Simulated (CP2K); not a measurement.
# CH7ClOSiSn (SMILES C[SiH](Cl)[SnH2][OH]): IPEA1-xTB, part 2 of 2

CP2K 2026.2.

## 3. The distorted shape at the same level

File run.inp:

```
&GLOBAL
  PROJECT_NAME run
  RUN_TYPE ENERGY
  PRINT_LEVEL MEDIUM
&END
&FORCE_EVAL
  METHOD QUICKSTEP
  &DFT
    CHARGE 0
    MULTIPLICITY 1
    # Quickstep
    &QS
      METHOD XTB
      EPS_DEFAULT 1.0E-10
      &XTB
        GFN_TYPE TBLITE
        &TBLITE
          METHOD IPEA1
        &END
        CHECK_ATOMIC_CHARGES F
      &END
    &END
    &POISSON
      PERIODIC NONE
      POISSON_SOLVER ANALYTIC
    &END
    &SCF
      SCF_GUESS ATOMIC
      EPS_SCF 1.0E-07
      MAX_SCF 150
      ADDED_MOS 4
      &DIAGONALIZATION
        ALGORITHM STANDARD
      &END
      &MIXING
        METHOD DIRECT_P_MIXING
        ALPHA 0.4
      &END
      &SMEAR ON
        METHOD FERMI_DIRAC
        ELECTRONIC_TEMPERATURE [K] 300
      &END
    &END
    # extra output
    &PRINT
      &MOMENTS
        PERIODIC F
        REFERENCE COM
        MAX_MOMENT 1
      &END
      &MO ON
        ENERGIES T
        OCCUPATION_NUMBERS T
        NDIGITS 6
        &EACH
          QS_SCF 0
        &END
        ADD_LAST NUMERIC
      &END
      &HIRSHFELD OFF
      &END
    &END
  &END
  &SUBSYS
    &CELL
      ABC [angstrom] 12.5 11.2 12.6
      PERIODIC NONE
    &END
    &COORD
      C     -1.281239    -1.055034     0.974354
      Si     0.444961    -0.510534     0.704454
      Cl     1.679761    -2.020034     1.393854
      Sn     0.929161    -0.138034    -1.751446
      O     -0.413539     1.203866    -2.443546
      H     -1.516339    -1.154734     2.042854
      H     -1.504639    -1.947234     0.411754
      H     -1.958539    -0.190834     0.579454
      H      0.817700     1.199800     1.749500
      H      2.499661     0.405666    -1.971546
      H      0.593261    -1.656934    -2.578246
      H     -1.276339     0.931166    -2.057946
    &END
    &TOPOLOGY
      &CENTER_COORDINATES
      &END
    &END
  &END
&END
```

On the command line:

```
$ OMP_NUM_THREADS=1 cp2k.psmp -i run.inp > run.out 2>&1
```

What it wrote:

```text
CP2K| version string:                                       CP2K version 2026.2
 CP2K| Input file name                                                   run.inp

 GLOBAL| Basis set file name                                           BASIS_SET
 GLOBAL| Potential file name                                           POTENTIAL
 GLOBAL| Coordinate file name                                      __STD_INPUT__
 GLOBAL| Method name                                                        CP2K
 GLOBAL| Project name                                                        run
 GLOBAL| Run type                                                         ENERGY
 GLOBAL| FFT library                                                       FFTW3
 GLOBAL| Diagonalization library                                       ScaLAPACK
 GLOBAL| Global print level                                               MEDIUM
 GLOBAL| Total number of message passing processes                             1
 GLOBAL| Number of threads for this process                                    1
 GLOBAL| CPU model name                                 Intel(R) Xeon(R) 6975P-C

 CELL| Volume [angstrom^3]:                                          1764.000000
 CELL| Vector a [angstrom]:      12.500     0.000     0.000   |a| =    12.500000
 CELL| Vector b [angstrom]:       0.000    11.200     0.000   |b| =    11.200000
 CELL| Vector c [angstrom]:       0.000     0.000    12.600   |c| =    12.600000
 CELL| Angle (b,c), alpha [degree]:                                    90.000000
 CELL| Angle (a,c), beta  [degree]:                                    90.000000
 CELL| Angle (a,b), gamma [degree]:                                    90.000000
 CELL| Numerically orthorhombic:                                             YES
 CELL| Periodicity                                                          NONE

 GENERATE|  Preliminary Number of Bonds generated:                             0
 GENERATE|  Achieved consistency in connectivity generation.

                  #####   #####        #     #   #     #       #
                 #     # #     #      #    ##### #     #   # #####  ####
                 #     # #           #       #   ###   #       #   #    #
                 #     #  #####     #        #   #  #  #   #   #   ######
                 #   # #       #   #         #   #   # #   #   #   #
                 #    #  #     #  #          #   #  #  # # #   #    #   #
                  #### #  #####  #           #   ###   ##  #   #     ###

                                   IPEA1-xTB
                                 Version 0.0

 xTB| Parameter file                                             xTB1_parameters
 xTB| Basis expansion STO-NG                                                   6
 xTB| Basis expansion STO-NG for Hydrogen                                      4
 xTB| Repulsive pair potential accuracy                               0.1000E-09
 xTB| Repulsive enhancement factor                                      0.000000
 xTB| Halogen interaction potential                                            T
 xTB| Halogen interaction potential cutoff radius                         20.000
 xTB| Nonbonded interactions                                                   F
 xTB| vdW potential type:                                              DFTD3(BJ)
 xTB| D3 Dispersion: Parameter                                         dftd3.dat
 xTB| Huckel constants ks kp kd                        1.850     2.250     2.000
 xTB| Huckel constants ksp k2sh                                  2.080     2.850
 xTB| Mataga-Nishimoto exponent                                            2.000
 xTB| Repulsion potential exponent                                         1.500
 xTB| Coordination number scaling kcn(s) kcn(p) kc     0.006    -0.003    -0.005
 xTB| Electronegativity scaling                                           -0.007
 xTB| Halogen potential scaling kxr kx2                          1.300     0.440
 xTB| SCC mixer:                                                       AUTO
 xTB| tblite accuracy:                                                 1.000E+00
 xTB| tblite SCC mixer damping:                                            0.400
 xTB| tblite SCC mixer iterations:                                           250
 xTB| tblite SCC mixer memory:                                               250
 xTB| tblite SCC mixer solver:                                         GVD
 xTB| tblite SCC mixer omega0:                                         1.000E-02
 xTB| tblite SCC mixer min weight:                                     1.000E+00
 xTB| tblite SCC mixer max weight:                                     1.000E+05
 xTB| tblite SCC mixer weight factor:                                  1.000E-02

 ATOMIC KIND INFORMATION

  1. Atomic kind: C                                     Number of atoms:       1

     Orbital Basis Set                                                 C _STO-9G

       Number of orbital shell sets:                                           3
       Number of orbital shells:                                               3
       Number of primitive Cartesian functions:                               21
       Number of Cartesian basis functions:                                    5
       Number of spherical basis functions:                                    5
       Norm type:                                                              3

     AE Potential information for                                         Carbon
       Gaussian exponent of the core charge distribution:               3.373250
       Electronic configuration (s p d ...):                       2   2   0   0

[... 132 lines left out ...]
 POISSON| Solver                                                        ANALYTIC
 POISSON| Periodicity                                                       NONE

 Extrapolation method: initial_guess

 Number of electrons:                                                         32
 Number of occupied orbitals:                                                 16
 Number of molecular orbitals:                                                51

 Number of orbital functions:                                                 51
 Number of independent orbital functions:                                     51

 SCF WAVEFUNCTION OPTIMIZATION

  Step     Update method      Time    Convergence         Total energy    Change
  ------------------------------------------------------------------------------
     1 TBLite/Diag 0.40E+00    0.0     1.71217223       -20.1329241285 -2.01E+01
     2 TBLite/Diag 0.40E+00    0.0     1.82341162       -14.8133060646  5.32E+00
     3 TBLite/Diag 0.40E+00    0.0     1.43777419       -18.9618141200 -4.15E+00
     4 TBLite/Diag 0.40E+00    0.0     0.19954888       -19.4935612003 -5.32E-01
     5 TBLite/Diag 0.40E+00    0.0     0.05278544       -19.6284647859 -1.35E-01
     6 TBLite/Diag 0.40E+00    0.0     0.00316147       -19.6218941144  6.57E-03
     7 TBLite/Diag 0.40E+00    0.0     0.10855823       -19.7885272069 -1.67E-01
     8 TBLite/Diag 0.40E+00    0.0     0.03515755       -19.8081608490 -1.96E-02
     9 TBLite/Diag 0.40E+00    0.0     0.01983816       -19.7979277735  1.02E-02
    10 TBLite/Diag 0.40E+00    0.0     0.07025788       -19.8150786207 -1.72E-02
    11 TBLite/Diag 0.40E+00    0.0     0.01503096       -19.8152469098 -1.68E-04
    12 TBLite/Diag 0.40E+00    0.0     0.00975725       -19.8153377047 -9.08E-05
    13 TBLite/Diag 0.40E+00    0.0     0.00255325       -19.8153993681 -6.17E-05
    14 TBLite/Diag 0.40E+00    0.0     0.00209261       -19.8154124585 -1.31E-05
    15 TBLite/Diag 0.40E+00    0.0     0.00020114       -19.8154127435 -2.85E-07
    16 TBLite/Diag 0.40E+00    0.0     0.00009908       -19.8154127941 -5.05E-08
    17 TBLite/Diag 0.40E+00    0.0     0.00001777       -19.8154127950 -9.05E-10
    18 TBLite/Diag 0.40E+00    0.0     0.00000336       -19.8154127950 -3.73E-11
    19 TBLite/Diag 0.40E+00    0.0     0.00000124       -19.8154127950 -7.06E-12
    20 TBLite/Diag 0.40E+00    0.0     0.00000006       -19.8154127950 -3.55E-15

  *** SCF run converged in    20 steps ***

  Core Hamiltonian energy:                                    -19.97233585556318
  Repulsive potential energy:                                   0.13646258724190
  Electrostatic energy:                                         0.02596972356645
  Self-consistent dispersion energy:                            0.00000000000000
  Non-self consistent dispersion energy:                       -0.00550925026155
  Correction for halogen bonding:                               0.00000000000000
  Electronic entropic energy:                                  -0.00000000000000
  Fermi energy:                                                -0.28651165465180

  Total energy:                                               -19.81541279501639
  Total energy (extrapolated to T->0):                        -19.81541279501639

 MULLIKEN POPULATION ANALYSIS

  # Atom   Element   Kind        Atomic population                    Net charge
       1     C          1                 4.102979                     -0.102979
       2     Si         2                 3.741257                      0.258743
       3     Cl         3                 7.109621                     -0.109621
[... 8 lines of this table left out ...]
      12     H          6                 0.800136                      0.199864
 # Total charge                          32.000000                      0.000000

 TB_DIPOLE| Dipole type                                             non-periodic
 TB_DIPOLE| Ref. Point [Bohr]      12.67328090      10.49984495      10.95073368
 TB_DIPOLE| Moment [a.u.]          -0.42675992      -0.58912036       0.61282008
 TB_DIPOLE| Moment [Debye]         -1.08471542      -1.49739444       1.55763312
 TB_DIPOLE| Derivative [a.u.]       0.00000000       0.00000000       0.00000000

 MO| EIGENVALUES AND OCCUPATION NUMBERS
 MO|
 MO|  Index      Eigenvalue [a.u.]        Eigenvalue [eV]             Occupation
 MO|      1              -0.964370             -26.241832               2.000000
 MO|      2              -0.940043             -25.579882               2.000000
 MO|      3              -0.853243             -23.217929               2.000000
[... 47 lines of this table left out ...]
 MO|     51              12.041275             327.659759               0.000000
 MO| Sum:                                                              32.000000
 MO| E(Fermi):           -0.286512 a.u.         -7.796379 eV
 MO| Band gap:            0.161352 a.u.          4.390624 eV

 ENERGY| Total FORCE_EVAL ( QS ) energy [hartree]            -19.815412795016385

 MEMORY| Estimated peak process memory [MiB]                                 193

 -------------------------------------------------------------------------------
 ----                             MULTIGRID INFO                            ----
 -------------------------------------------------------------------------------
 total grid count     :         10302              cutoff [a.u.]            1.00

 -------------------------------------------------------------------------------
 -                                                                             -
 -                                T I M I N G                                  -
 -                                                                             -
 -------------------------------------------------------------------------------
 SUBROUTINE                       CALLS  ASD         SELF TIME        TOTAL TIME
                                MAXIMUM       AVERAGE  MAXIMUM  AVERAGE  MAXIMUM
 CP2K                                 1  1.0    0.005    0.005    0.066    0.066
 qs_energies                          1  2.0    0.000    0.000    0.051    0.051
 scf_env_do_scf                       1  3.0    0.000    0.000    0.046    0.046
 scf_env_do_scf_inner_loop           20  4.0    0.002    0.002    0.046    0.046
 qs_scf_new_mos                      20  5.0    0.000    0.000    0.039    0.039
 calculate_dm_sparse                 21  6.0    0.000    0.000    0.017    0.017
 cp_dbcsr_plus_fm_fm_t               21  7.0    0.000    0.000    0.017    0.017
 dbcsr_multiply_generic              21  8.0    0.001    0.001    0.012    0.012
 eigensolver                         21  6.0    0.001    0.001    0.011    0.011
 copy_dbcsr_to_fm                    41  6.4    0.000    0.000    0.009    0.009
 qs_init_subsys                       1  2.0    0.002    0.002    0.009    0.009
 cp_fm_syevd                         21  7.0    0.000    0.000    0.008    0.008
 dbcsr_complete_redistribute         83  8.2    0.004    0.004    0.008    0.008
 qs_diis_b_step                      19  6.0    0.000    0.000    0.007    0.007
 cp_fm_syevd_base                    21  8.0    0.006    0.006    0.006    0.006
 -------------------------------------------------------------------------------

 -------------------------------------------------------------------------------
```

Run time: 1 s. Hardware: 1 thread of Intel Xeon 6975P-C (Granite Rapids), shared host; peak memory 0.19 GiB.

## 4. Summary of results

This closing draws on all 2 parts.

At IPEA1-xTB:

| quantity | value |
| --- | --- |
| first shape: total energy | -19.87819 Eh |
| first shape: dipole moment (from atomic charges alone) | 2.27 D |
| first shape: HOMO energy | -11.36 eV |
| first shape: LUMO energy | -6.97 eV |
| first shape: HOMO–LUMO gap | 4.39 eV |
| distorted shape: total energy | -19.81541 Eh |
| distorted shape: dipole moment (from atomic charges alone) | 2.42 D |
| distorted shape: HOMO energy | -11.31 eV |
| distorted shape: LUMO energy | -6.92 eV |
| distorted shape: HOMO–LUMO gap | 4.39 eV |
| energy change with the Si2–H9 bond stretched from 1.510 to 2.039 Å | 1.708 eV |

With the Si2–H9 bond stretched from 1.510 to 2.039 Å the energy rises by 1.71 eV (165 kJ/mol). The first shape isn't relaxed at this level, so the change isn't measured from a minimum. The dipole (first shape) comes from point charges on the atoms alone, without atomic dipoles, so it is partial. The dipole (distorted shape) comes from point charges on the atoms alone, without atomic dipoles, so it is partial.
